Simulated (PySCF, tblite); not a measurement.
**C6H8BBrO: geometry, infrared bands and NMR shifts**

Wanted: the infrared bands and NMR shifts of C6H8BBrO (`CB(Br)c1ccc(C)o1`), by calculation.

The runs use tblite 0.8.0 and PySCF 2.14.0, with density-fitted response routines of our own; the level of theory stands in each step. All values are computed, except where a source is named. Atoms count from 0, in the outputs and in this text.

## (1) The molecule as given

17 atoms, charge 0, multiplicity 1; geometry from: force field or distance geometry start.

Bonds of the start (Å): C0–B1 1.59, B1–Br2 2.02, B1–C3 1.56, C3–C4 1.37, C4–C5 1.39, C5–C6 1.40, C6–C7 1.50, C6–O8 1.33, O8–C3 1.31, C0–H9 1.12, C0–H10 1.11, C0–H11 1.11, C4–H12 1.08, C5–H13 1.09, C7–H14 1.12, C7–H15 1.08, C7–H16 1.12.

## (2) Optimising the geometry with GFN2-xTB

What the job is given:

```
{"job": {"kind": "relax", "xc": "GFN2-xTB", "basis": "xTB"}, "charge": 0, "multiplicity": 1}
C     -2.822100     0.867000     0.087800
B     -2.092000    -0.525100     0.346000
Br    -2.586200    -1.385200     2.111100
C     -0.586100    -0.528100    -0.073300
C      0.029900    -1.196400    -1.098400
C      1.380000    -0.884700    -1.069600
C      1.528700    -0.024100     0.023400
C      2.778700     0.617200     0.535700
O      0.335600     0.140500     0.583400
H     -3.912500     0.821700     0.347600
H     -2.672900     1.148600    -0.976400
H     -2.281200     1.618100     0.698600
H     -0.431500    -1.840900    -1.826900
H      2.178800    -1.223800    -1.735100
H      2.606900     0.823000     1.624000
H      3.614700    -0.043000     0.339400
H      2.924200     1.627100     0.072600
```

Command:

```sh
$ OMP_NUM_THREADS=1 python probes_run.py task.json out
```

This one command runs all jobs of the session in turn.

The log of the run:

```text
step      E/eV     max force
  0    -715.72975    2.652
  1    -716.06020    2.109
  2    -716.22049    1.349
  3    -716.31668    0.794
  4    -716.34328    0.575
  5    -716.36102    0.339
  6    -716.36806    0.293
  7    -716.37825    0.310
  8    -716.38629    0.316
  9    -716.39733    0.267
 10    -716.40669    0.248
 11    -716.41519    0.242
 12    -716.42183    0.274
 13    -716.42673    0.201
 14    -716.42942    0.132
 15    -716.43124    0.102
 16    -716.43330    0.132
 17    -716.43554    0.136
 18    -716.43766    0.106
 19    -716.43966    0.119
 20    -716.44193    0.127
 21    -716.44472    0.171
 22    -716.44774    0.153
 23    -716.45043    0.139
 24    -716.45283    0.133
 25    -716.45532    0.125
 26    -716.45789    0.130
 27    -716.46063    0.120
 28    -716.46361    0.147
 29    -716.46661    0.154
 30    -716.46922    0.141
 31    -716.47144    0.110
 32    -716.47384    0.111
 33    -716.47707    0.161
 34    -716.48118    0.177
 35    -716.48555    0.156
 36    -716.48936    0.149
 37    -716.49227    0.109
 38    -716.49408    0.103
 39    -716.49449    0.157
 40    -716.49638    0.086
 41    -716.49733    0.060
 42    -716.49961    0.095
 43    -716.50191    0.135
 44    -716.50508    0.155
 45    -716.50818    0.151
 46    -716.51452    0.240
 47    -716.52330    0.328
 48    -716.54044    0.471
 49    -716.56081    0.547
 50    -716.53752    0.967
 51    -716.60602    0.430
 52    -716.61891    0.262
 53    -716.64202    0.381
 54    -716.66834    0.531
 55    -716.69264    0.439
 56    -716.71131    0.339
 57    -716.71845    0.366
 58    -716.73112    0.480
 59    -716.74224    0.293
 60    -716.76398    0.228
 61    -716.77627    0.272
 62    -716.79076    0.322
 63    -716.80645    0.306
 64    -716.82406    0.290
 65    -716.83883    0.309
 66    -716.84999    0.246
 67    -716.85994    0.225
 68    -716.86720    0.289
 69    -716.87316    0.226
 70    -716.87661    0.156
 71    -716.87956    0.165
 72    -716.88249    0.176
 73    -716.88540    0.103
 74    -716.88702    0.100
 75    -716.88808    0.085
 76    -716.88905    0.093
 77    -716.89026    0.094
 78    -716.89172    0.078
 79    -716.89322    0.080
 80    -716.89449    0.078
 81    -716.89547    0.077
 82    -716.89629    0.089
 83    -716.89712    0.084
 84    -716.89803    0.096
 85    -716.89882    0.076
 86    -716.89930    0.043
 87    -716.89961    0.041
 88    -716.89987    0.040
 89    -716.90007    0.043
 90    -716.90032    0.046
 91    -716.90062    0.043
 92    -716.90092    0.034
 93    -716.90115    0.037
 94    -716.90129    0.028
 95    -716.90140    0.023
 96    -716.90147    0.016
 97    -716.90150    0.010
```

Along the way: (not every step is listed)

```csv
step,energy from step 0 (eV),largest force (eV/Å)
0,0.0000,2.6520
1,-0.3305,2.1090
2,-0.4907,1.3495
3,-0.5869,0.7941
4,-0.6135,0.5754
5,-0.6313,0.3387
6,-0.6383,0.2928
7,-0.6485,0.3102
8,-0.6565,0.3160
16,-0.7036,0.1321
24,-0.7231,0.1332
32,-0.7441,0.1111
40,-0.7666,0.0857
48,-0.8107,0.4714
56,-0.9816,0.3392
64,-1.0943,0.2897
72,-1.1527,0.1760
80,-1.1647,0.0775
88,-1.1701,0.0404
92,-1.1712,0.0340
93,-1.1714,0.0368
94,-1.1715,0.0282
95,-1.1716,0.0233
96,-1.1717,0.0156
97,-1.1718,0.0099
```

Distances of close pairs at the start and the end, largest changes first:

```csv
bond,before (Å),after (Å),change (Å)
B1–Br2,2.025,1.889,-0.136
C3–O8,1.314,1.370,+0.056
B1–C3,1.563,1.523,-0.040
C7–H16,1.121,1.089,-0.031
C0–H9,1.122,1.091,-0.031
C7–H14,1.121,1.090,-0.031
C5–C6,1.399,1.373,-0.026
C5–H13,1.094,1.071,-0.023
```

The next job starts from the end point, and lists it.

## (3) Infrared spectrum with GFN2-xTB

What the job is given:

```
{"job": {"kind": "ir", "xc": "GFN2-xTB", "basis": "xTB"}, "charge": 0, "multiplicity": 1}
C     -2.697269     1.045307     0.490130
B     -2.082663    -0.301930    -0.047371
Br    -3.235226    -1.691080    -0.605031
C     -0.583005    -0.533371    -0.176649
C      0.142831    -1.607975    -0.664522
C      1.500520    -1.269464    -0.571672
C      1.543457    -0.008329    -0.030559
C      2.693751     0.870537     0.301107
O      0.306556     0.435553     0.208036
H     -3.496696     0.875836     1.212357
H     -3.154548     1.602847    -0.330579
H     -1.957652     1.697903     0.948551
H     -0.267281    -2.523499    -1.043444
H      2.338641    -1.868566    -0.864076
H      2.750948     1.029985     1.377565
H      3.617931     0.414795    -0.040645
H      2.572706     1.843481    -0.173108
```

The log of the run:

```text
mode    cm-1     km/mol
  1      35.7      0.06
  2      55.0      1.88
  3      70.9      0.65
  4      97.1      1.14
  5     114.5      0.07
  6     200.4      2.20
  7     243.9      0.76
  8     260.2      6.38
  9     361.2      1.71
 10     383.3     20.24
 11     467.1      2.96
 12     602.6      1.61
 13     634.0      0.14
 14     652.8     15.17
 15     726.1     17.50
 16     822.5     11.52
 17     832.0     72.51
 18     856.2      0.53
 19     906.1     21.55
 20     978.4     28.21
 21     987.9     15.09
 22    1023.8     93.06
 23    1029.5     13.21
 24    1056.4     28.89
 25    1061.1     50.83
 26    1170.1     13.39
 27    1247.9    209.31
 28    1268.4     66.22
 29    1383.9      4.02
 30    1394.9      0.04
 31    1396.1     42.35
 32    1452.0    202.48
 33    1457.0     39.39
 34    1470.1    121.49
 35    1480.0      4.01
 36    1483.4     18.42
 37    1566.0     31.82
 38    2977.0     14.35
 39    3004.7     12.69
 40    3006.4     31.70
 41    3021.6     13.76
 42    3040.0      9.25
 43    3064.4     10.54
 44    3170.0     18.98
 45    3183.9     15.61
```

Which atoms move in the most intense modes:

```csv
cm⁻¹,km/mol,atoms
832,72.5,"H10 36 %, H9 19 %, C0 17 %, B1 17 %"
1024,93.1,"B1 34 %, H11 15 %, C0 11 %, O8 10 %"
1061,50.8,"B1 35 %, H13 17 %, C0 11 %"
1248,209.3,"C3 42 %, B1 20 %, O8 12 %"
1268,66.2,"C6 40 %, C4 18 %, O8 12 %"
1396,42.4,"H10 31 %, H9 29 %, H11 20 %, C0 16 %"
1452,202.5,"H16 22 %, C3 19 %, C6 17 %, H15 12 %"
1470,121.5,"H14 25 %, H16 25 %, C3 16 %"
```

## (4) Nuclear shieldings: PBE0/pcSseg-1

The job, as its differences from that of step 3:

```diff
@@ -1,2 +1,2 @@
-{"job": {"kind": "ir", "xc": "GFN2-xTB", "basis": "xTB"}, "charge": 0, "multiplicity": 1}
+{"job": {"kind": "nmr", "xc": "PBE0", "basis": "pcSseg-1"}, "charge": 0, "multiplicity": 1}
 C     -2.697269     1.045307     0.490130
```

Method: GIAO PBE0/pcSseg-1 NMR shielding, non-relativistic, gas phase.

The log of the run:

```text
coarse grid: 68552 points
cycle   1  E = -2906.6541402036  dE =  2.719e-01  |g| = 8.561e-01  |ddm| = 3.941e+00
cycle   2  E = -2906.6335400594  dE =  2.060e-02  |g| = 7.335e-01  |ddm| = 9.190e-01
cycle   3  E = -2906.7125935808  dE = -7.905e-02  |g| = 2.628e-01  |ddm| = 6.367e-01
cycle   4  E = -2906.7245673220  dE = -1.197e-02  |g| = 8.586e-02  |ddm| = 2.304e-01
cycle   5  E = -2906.7261948866  dE = -1.628e-03  |g| = 1.969e-02  |ddm| = 8.450e-02
cycle   6  E = -2906.7262870798  dE = -9.219e-05  |g| = 5.732e-03  |ddm| = 2.189e-02
cycle   7  E = -2906.7262952966  dE = -8.217e-06  |g| = 1.164e-03  |ddm| = 5.965e-03
final grid: 145720 points
cycle   8  E = -2906.7263141579  dE =  4.502e-07  |g| = 1.805e-03  |ddm| = 3.263e-03
cycle   9  E = -2906.7263125460  dE =  1.612e-06  |g| = 3.124e-03  |ddm| = 4.422e-03
cycle  10  E = -2906.7263149982  dE = -2.452e-06  |g| = 2.521e-04  |ddm| = 2.741e-03
cycle  11  E = -2906.7263150135  dE = -1.535e-08  |g| = 3.313e-05  |ddm| = 2.318e-04
cycle  12  E = -2906.7263150137  dE = -1.728e-10  |g| = 1.219e-05  |ddm| = 3.177e-05
converged SCF energy = -2906.7263150137

GIAO shielding tensors (ppm)
atom      isotropic    diamagn.    paramagn.     s11        s22        s33       span
  0 C      175.291     252.285     -76.995    154.886    180.549    190.438     35.552
  1 B       40.850     189.485    -148.635    -10.647     31.682    101.516    112.163
  2 Br    2310.883    3124.606    -813.723   1753.189   2449.526   2729.935    976.746
  3 C       17.597     252.192    -234.595    -59.932     20.398     92.324    152.256
  4 C       45.873     256.403    -210.530    -48.372     29.795    156.196    204.567
  5 C       69.346     256.576    -187.230    -11.895     68.818    151.116    163.011
  6 C       18.558     257.838    -239.280    -62.343     22.446     95.570    157.913
  7 C      169.853     244.945     -75.092    158.215    161.700    189.643     31.428
  8 O       11.184     400.481    -389.297   -140.624    -66.811    240.988    381.612
  9 H       30.637      27.949       2.689     25.671     30.234     36.006     10.335
 10 H       30.744      28.579       2.165     26.437     29.175     36.621     10.184
 11 H       29.821      33.131      -3.310     23.970     29.385     36.107     12.137
 12 H       23.702      32.712      -9.010     20.265     21.950     28.890      8.625
 13 H       25.178      33.455      -8.277     22.612     25.736     27.187      4.574
 14 H       29.076      27.604       1.472     24.757     27.097     35.374     10.616
 15 H       29.305      27.154       2.150     24.322     28.516     35.076     10.755
 16 H       29.089      28.041       1.048     24.410     27.679     35.180     10.770
```

It took 40 s on 1 thread of Arm Neoverse V1, shared host; peak memory 1.1 GiB.

The references, computed at this level on geometries of the same kind, shield at (ppm): 1H TMS 31.72, 13C TMS 186.9, 17O H2O 336.1, 11B BF3·OEt2 100.1, 79Br HBr 2622. Their shielding less the atom's gives the shift. The references are single molecules in the gas phase, so shifts against H2O, NH3, PH3, H3PO4 or CFCl3 are not on the usual liquid scales and can be off by tens of ppm. Atoms listed in one row are averaged.

```csv
atoms,environment,σ (ppm),δ (ppm),δ scaled to CDCl3
C3,substituted aromatic carbon next to the ring oxygen,17.6,169.3,163.3
C6,substituted aromatic carbon next to the ring oxygen,18.6,168.4,162.4
C4,aromatic CH,45.9,141.1,135.8
C5,aromatic CH,69.3,117.6,112.8
C7,methyl carbon on an aromatic ring,169.9,17.1,14.7
C0,methyl carbon bonded to B,175.3,11.6,9.4
H12,hydrogen on an aromatic CH,23.70,8.02,7.66
H13,hydrogen on an aromatic CH,25.18,6.54,6.27
"H14, H15, H16",hydrogen on a methyl carbon on an aromatic ring,29.16,2.56,2.52
"H9, H10, H11",hydrogen on a methyl carbon bonded to B,30.40,1.32,1.35
B1,"boron bonded to 2 C, Br",40.9,59.2,–
Br2,bromine bonded to B,2311,311,–
O8,aromatic ring oxygen,11.2,324.9,–
```

The scaled column applies a straight-line fit of computed shieldings to shifts measured in CDCl3, with any fitted terms for Cl, Br or S neighbours (root-mean-square error 0.16 ppm for H, 1.9 ppm for C).

Charges from the same density, by scheme (e):

```csv
atoms,Mulliken,IAO,Hirshfeld,ESP fit
C0,-0.51,-0.57,-0.20,-0.41
B1,0.48,0.12,0.13,0.21
Br2,-0.26,-0.04,-0.06,-0.16
C3,-0.02,0.01,-0.04,0.05
C4,-0.07,-0.15,-0.06,-0.31
C5,-0.16,-0.24,-0.09,-0.24
C6,0.07,0.21,0.09,0.35
C7,-0.14,-0.44,-0.11,-0.70
O8,-0.40,-0.23,-0.05,-0.14
```

Mayer bond orders: C0–B1 1.06, B1–Br2 1.04, B1–C3 1.08, C3–C4 1.49, C4–C5 1.33, C5–C6 1.48, C6–C7 1.08, C6–O8 1.11, O8–C3 0.97.

Ring of atoms C3, C4, C5, C6, O8: NICS(0) -9.7, NICS(1) -9.9, NICS(1)zz -23.8 ppm (means of both faces).

## (5) Results

```
                                                              quantity                                       value
                             strongest single infrared mode (GFN2-xTB)                       1248 cm⁻¹, 209 km/mol
                                          zero-point energy (GFN2-xTB)                               79.6 kcal/mol
                                13C shifts against TMS (PBE0/pcSseg-1)  169.3, 168.4, 141.1, 117.6, 17.1, 11.6 ppm
1H shifts against TMS (PBE0/pcSseg-1, means over atoms taken as alike)                  8.02, 6.54, 2.56, 1.32 ppm
                           11B shifts against BF3·OEt2 (PBE0/pcSseg-1)                                    59.2 ppm
                               79Br shifts against HBr (PBE0/pcSseg-1)                                     311 ppm
                                17O shifts against H2O (PBE0/pcSseg-1)                                   324.9 ppm
```

What this shows: Over 97 steps the energy fell by 1.172 eV; of the close pairs, B1–Br2 changed most, 2.025 to 1.889 Å. All 45 modes are real, so the xTB geometry is a minimum. The strongest single mode, at 1248 cm⁻¹, is carried by C3, B1, O8. Unscaled tight-binding wavenumbers are off by several per cent, some by more. Its intensities can rank the bands wrongly. At PBE0/pcSseg-1: The widest tensor belongs to Br2: span 977 ppm, with a paramagnetic part of -814 ppm. NICS(1)zz of -24 ppm above the planar ring from C3 marks a diatropic (aromatic) ring current. Spin-orbit coupling is left out, which matters for shieldings and couplings at and beside the heavy atoms.
